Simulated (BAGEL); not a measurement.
# triplet GaSiNH6: levels of theory compared

Wanted: a comparison of 5 runs (UHF/3-21G, ROHF/6-31G*, UHF/6-31G*, ROHF/cc-pVDZ, UHF/cc-pVDZ) of triplet GaSiNH6. 

The results are computed with BAGEL 1.2.2.

26 further runs of the same task are left out: 5 that didn't finish, 21 set aside as unsound or not needed.

### 1 The system as given

The species is GaSiNH6 (9 atoms), meant as a triplet with charge 0. As SMILES of the parent species, `N[SiH2][GaH2]`. The shape comes from GFN2-xTB, which is rough for such elements, and wasn't checked as a minimum. This is one conformer, not always the lowest. That shape belongs to the parent species and isn't relaxed for this state.

Bond lengths: N1–Si2 1.735 Å, Si2–Ga3 2.411 Å, N1–H4 1.010 Å, N1–H5 1.009 Å, Si2–H6 1.475 Å, Si2–H7 1.490 Å, Ga3–H8 1.631 Å, Ga3–H9 1.620 Å. Some angles: N1–Si2–Ga3 103.4°, N1–Si2–H6 103.8°, N1–Si2–H7 114.3°, Ga3–Si2–H6 115.5°, Ga3–Si2–H7 113.6°, Si2–N1–H4 118.1°, Si2–N1–H5 119.3°, Si2–Ga3–H8 126.0°, Si2–Ga3–H9 128.8°, H6–Si2–H7 106.1°.

### 2 The energy at UHF/3-21G (density fitting with qzvpp-jkfit) (run 1)

Contents of input.json:

```json
{ "bagel": [

{
  "title": "molecule",
  "basis": "3-21g",
  "df_basis": "qzvpp-jkfit",
  "angstrom": true,
  "geometry": [
    { "atom": "N", "xyz": [   -1.030880,    0.725960,   -0.986130 ] },
    { "atom": "Si", "xyz": [    0.536880,    0.645740,   -0.247540 ] },
    { "atom": "Ga", "xyz": [    0.344230,   -1.214740,    1.273310 ] },
    { "atom": "H", "xyz": [   -1.438600,   -0.130530,   -1.331720 ] },
    { "atom": "H", "xyz": [   -1.236870,    1.477510,   -1.626930 ] },
    { "atom": "H", "xyz": [    0.695590,    1.968640,    0.385520 ] },
    { "atom": "H", "xyz": [    1.664310,    0.511690,   -1.212470 ] },
    { "atom": "H", "xyz": [    0.194170,   -2.783820,    0.854400 ] },
    { "atom": "H", "xyz": [    0.271170,   -1.200460,    2.891570 ] }
  ]
},
{ "title": "uhf", "nopen": 2 },
{ "title": "print", "file": "orbitals.molden", "orbitals": true }

]}
```

Started as:

```console
$ BAGEL_NUM_THREADS=1 BAGEL input.json > input.out
```

The log of the run:

```text
* using 1 threads per process

  ===============================================================
  ===============================================================

  *** Geometry ***

  { "atom" : "N", "xyz" : [     -1.948081,      1.371866,     -1.863516 ] },
  { "atom" : "Si", "xyz" : [      1.014556,      1.220272,     -0.467783 ] },
  { "atom" : "Ga", "xyz" : [      0.650500,     -2.295526,      2.406207 ] },
[... 5 lines of this table left out ...]
  { "atom" : "H", "xyz" : [      0.512437,     -2.268541,      5.464275 ] },

  Number of auxiliary basis functions:      579

  Since a DF basis is specified, we compute 2- and 3-index integrals:
    o Being stored without compression. Storage requirement is 0.015 GB

  Number of basis functions:       56
  Number of electrons      :       58

    * METHOD: MOLECULE                             0.27

  *** Open-shell HF ***

  === Nuclear Repulsion ===
   233.5308123156

      * DIIS with orbital gradients will be used.

  === UHF iteration (3-21g) ===
      0      -2258.56315778          0.03775207           0.13
      1      -2258.65053793          0.02243294           0.14
      2      -2258.67269103          0.01424656           0.14
[... 23 lines of this table left out ...]
     26      -2258.68522643          0.00000001           0.14
    * SCF iteration converged.

    * S^2 (UHF) is 2.0071

    * Permanent dipole moment:
           (   -0.036184,    -1.183074,     1.705115) a.u.

    * METHOD: UHF                                  3.83

    * METHOD: PRINT                                0.01

  ===============================================================
```

Wall time 4.5 s (1 thread of Arm Neoverse V2, shared host); peak memory 0.1 GiB.

### 3 The energy at ROHF/6-31G(d) (density fitting with qzvpp-jkfit, spherical functions) (run 2)

Contents of input.json:

```json
{ "bagel" : [

{
  "title" : "molecule",
  "basis" : "6-31gs.json",
  "df_basis" : "qzvpp-jkfit",
  "angstrom" : true,
  "geometry" : [
    { "atom" : "N", "xyz" : [   -1.030880,    0.725960,   -0.986130 ] },
    { "atom" : "Si", "xyz" : [    0.536880,    0.645740,   -0.247540 ] },
    { "atom" : "Ga", "xyz" : [    0.344230,   -1.214740,    1.273310 ] },
    { "atom" : "H", "xyz" : [   -1.438600,   -0.130530,   -1.331720 ] },
    { "atom" : "H", "xyz" : [   -1.236870,    1.477510,   -1.626930 ] },
    { "atom" : "H", "xyz" : [    0.695590,    1.968640,    0.385520 ] },
    { "atom" : "H", "xyz" : [    1.664310,    0.511690,   -1.212470 ] },
    { "atom" : "H", "xyz" : [    0.194170,   -2.783820,    0.854400 ] },
    { "atom" : "H", "xyz" : [    0.271170,   -1.200460,    2.891570 ] }
  ]
},
{ "title" : "rohf", "nopen" : 2 },
{ "title" : "print", "file" : "orbitals.molden", "orbitals" : true }

]}
```

The basis set 6-31G* is read from a file made from the Basis Set Exchange's data (not shown).

Started as:

```console
$ BAGEL_NUM_THREADS=1 BAGEL input.json > input.out
```

The log of the run:

```text
* using 1 threads per process

  ===============================================================
  ===============================================================

  *** Geometry ***

  { "atom" : "N", "xyz" : [     -1.948081,      1.371866,     -1.863516 ] },
  { "atom" : "Si", "xyz" : [      1.014556,      1.220272,     -0.467783 ] },
  { "atom" : "Ga", "xyz" : [      0.650500,     -2.295526,      2.406207 ] },
[... 5 lines of this table left out ...]
  { "atom" : "H", "xyz" : [      0.512437,     -2.268541,      5.464275 ] },

  Number of auxiliary basis functions:      579

  Since a DF basis is specified, we compute 2- and 3-index integrals:
    o Being stored without compression. Storage requirement is 0.027 GB

  Number of basis functions:       76
  Number of electrons      :       58

    * METHOD: MOLECULE                             0.35

  *** Open-shell HF ***

  === Nuclear Repulsion ===
   233.5308123156

      * DIIS with orbital gradients will be used.

  === ROHF iteration (6-31gs.json) ===
      0      -2269.42207374          0.03743064           0.20
      1      -2269.56561461          0.02802368           0.20
      2      -2269.62368046          0.01846719           0.19
[... 18 lines of this table left out ...]
     21      -2269.66606896          0.00000001           0.20
    * SCF iteration converged.

    * S^2 (ROHF) is 2.0000

    * Permanent dipole moment:
           (    0.035426,    -1.042544,     1.459796) a.u.

    * METHOD: ROHF                                 4.65

    * METHOD: PRINT                                0.01

  ===============================================================
```

It took 5.4 s on 1 thread of Arm Neoverse V2, shared host; peak memory 0.14 GiB.

### 4 The energy at UHF/6-31G(d) (density fitting with qzvpp-jkfit, spherical functions) (run 3)

Contents of job.json:

```json
{ "bagel" : [

{
  "title" : "molecule",
  "basis" : "6-31gs.json",
  "df_basis" : "qzvpp-jkfit",
  "angstrom" : true,
  "geometry" : [
    { "atom" : "N", "xyz" : [      -1.030880,       0.725960,      -0.986130 ] },
    { "atom" : "Si", "xyz" : [       0.536880,       0.645740,      -0.247540 ] },
    { "atom" : "Ga", "xyz" : [       0.344230,      -1.214740,       1.273310 ] },
    { "atom" : "H", "xyz" : [      -1.438600,      -0.130530,      -1.331720 ] },
    { "atom" : "H", "xyz" : [      -1.236870,       1.477510,      -1.626930 ] },
    { "atom" : "H", "xyz" : [       0.695590,       1.968640,       0.385520 ] },
    { "atom" : "H", "xyz" : [       1.664310,       0.511690,      -1.212470 ] },
    { "atom" : "H", "xyz" : [       0.194170,      -2.783820,       0.854400 ] },
    { "atom" : "H", "xyz" : [       0.271170,      -1.200460,       2.891570 ] }
  ]
},

{ "title" : "uhf", "nopen" : 2 },

{ "title" : "print", "file" : "orbitals.molden", "orbitals" : true }

]}
```

The basis set 6-31G* is read from a file made from the Basis Set Exchange's data (not shown).

Started as:

```console
$ BAGEL_NUM_THREADS=1 BAGEL job.json > job.out
```

The log of the run:

```text
* using 1 threads per process

  ===============================================================
  ===============================================================

  *** Geometry ***

  { "atom" : "N", "xyz" : [     -1.948081,      1.371866,     -1.863516 ] },
  { "atom" : "Si", "xyz" : [      1.014556,      1.220272,     -0.467783 ] },
  { "atom" : "Ga", "xyz" : [      0.650500,     -2.295526,      2.406207 ] },
[... 5 lines of this table left out ...]
  { "atom" : "H", "xyz" : [      0.512437,     -2.268541,      5.464275 ] },

  Number of auxiliary basis functions:      579

  Since a DF basis is specified, we compute 2- and 3-index integrals:
    o Being stored without compression. Storage requirement is 0.027 GB

  Number of basis functions:       76
  Number of electrons      :       58

    * METHOD: MOLECULE                             0.34

  *** Open-shell HF ***

  === Nuclear Repulsion ===
   233.5308123156

      * DIIS with orbital gradients will be used.

  === UHF iteration (6-31gs.json) ===
      0      -2269.42207374          0.03743064           0.20
      1      -2269.56926041          0.02781424           0.20
      2      -2269.62743378          0.01825610           0.20
[... 29 lines of this table left out ...]
     32      -2269.66846768          0.00000001           0.20
    * SCF iteration converged.

    * S^2 (UHF) is 2.0077

    * Permanent dipole moment:
           (    0.034422,    -1.060321,     1.487714) a.u.

    * METHOD: UHF                                  6.79

    * METHOD: PRINT                                0.01

  ===============================================================
```

Run time: 7.5 s. Hardware: 1 thread of Arm Neoverse V2, shared host; peak memory 0.14 GiB.

Run 4 isn't shown in full; the table further down has it.

### 5 A single-point energy at UHF/cc-pVDZ (density fitting with qzvpp-jkfit) (run 5)

Contents of input.json:

```json
{ "bagel" : [

{
  "title" : "molecule",
  "basis" : "cc-pvdz.json",
  "df_basis" : "qzvpp-jkfit",
  "angstrom" : "true",
  "geometry" : [
    { "atom" : "N", "xyz" : [      -1.030880,       0.725960,      -0.986130 ] },
    { "atom" : "Si", "xyz" : [       0.536880,       0.645740,      -0.247540 ] },
    { "atom" : "Ga", "xyz" : [       0.344230,      -1.214740,       1.273310 ] },
    { "atom" : "H", "xyz" : [      -1.438600,      -0.130530,      -1.331720 ] },
    { "atom" : "H", "xyz" : [      -1.236870,       1.477510,      -1.626930 ] },
    { "atom" : "H", "xyz" : [       0.695590,       1.968640,       0.385520 ] },
    { "atom" : "H", "xyz" : [       1.664310,       0.511690,      -1.212470 ] },
    { "atom" : "H", "xyz" : [       0.194170,      -2.783820,       0.854400 ] },
    { "atom" : "H", "xyz" : [       0.271170,      -1.200460,       2.891570 ] }
  ]
},

{
  "title" : "uhf",
  "nopen" : 2
},

{
  "title" : "print",
  "file" : "orbitals.molden",
  "orbitals" : "true"
}

]}
```

The basis set cc-pVDZ is read from a file made from the Basis Set Exchange's data (not shown).

Started as:

```console
$ BAGEL_NUM_THREADS=1 BAGEL input.json > input.out
```

The log of the run:

```text
* using 1 threads per process

  ===============================================================
  ===============================================================

  *** Geometry ***

  { "atom" : "N", "xyz" : [     -1.948081,      1.371866,     -1.863516 ] },
  { "atom" : "Si", "xyz" : [      1.014556,      1.220272,     -0.467783 ] },
  { "atom" : "Ga", "xyz" : [      0.650500,     -2.295526,      2.406207 ] },
[... 5 lines of this table left out ...]
  { "atom" : "H", "xyz" : [      0.512437,     -2.268541,      5.464275 ] },

  Number of auxiliary basis functions:      579

  Since a DF basis is specified, we compute 2- and 3-index integrals:
    o Being stored without compression. Storage requirement is 0.037 GB

  Number of basis functions:       89
  Number of electrons      :       58

    * METHOD: MOLECULE                             0.35

  *** Open-shell HF ***

  === Nuclear Repulsion ===
   233.5308123156

      * DIIS with orbital gradients will be used.

  === UHF iteration (cc-pvdz.json) ===
      0      -2269.66977934          0.03044396           0.25
      1      -2269.82627502          0.02564812           0.26
      2      -2269.89523742          0.01527926           0.25
[... 28 lines of this table left out ...]
     31      -2269.94573969          0.00000001           0.25
    * SCF iteration converged.

    * S^2 (UHF) is 2.0082

    * Permanent dipole moment:
           (    0.064717,    -1.064261,     1.442478) a.u.

    * METHOD: UHF                                  8.13

    * METHOD: PRINT                                0.01

  ===============================================================
```

It took 8.7 s on 1 thread of Arm Neoverse V2, shared host; peak memory 0.15 GiB.

### 6 Overview of the runs

```
run                                                                level   energy (Eh)  dipole moment (D)   ⟨S²⟩  wall time
  1                         UHF/3-21G (density fitting with qzvpp-jkfit)  -2258.685226               5.28  2.007      4.5 s
  2  ROHF/6-31G* (density fitting with qzvpp-jkfit, spherical functions)  -2269.666069               4.56  2.000      5.4 s
  3   UHF/6-31G* (density fitting with qzvpp-jkfit, spherical functions)  -2269.668468               4.64  2.008      7.5 s
  4                      ROHF/cc-pVDZ (density fitting with qzvpp-jkfit)  -2269.943266               4.48  2.000        6 s
  5                       UHF/cc-pVDZ (density fitting with qzvpp-jkfit)  -2269.945740               4.56  2.008      8.7 s
```

### 7 Outcome

| quantity | value |
| --- | --- |
| run 5: total energy | -2269.94574 Eh |
| run 5: dipole moment | 4.56 D |
| run 5: ⟨S²⟩ | 2.008 |

What this shows: The dipole moment (its size) runs from 4.48 D (ROHF/cc-pVDZ) to 5.28 D (UHF/3-21G). The two ends differ in method and basis. All runs together took 32 s, the longest 8.7 s.
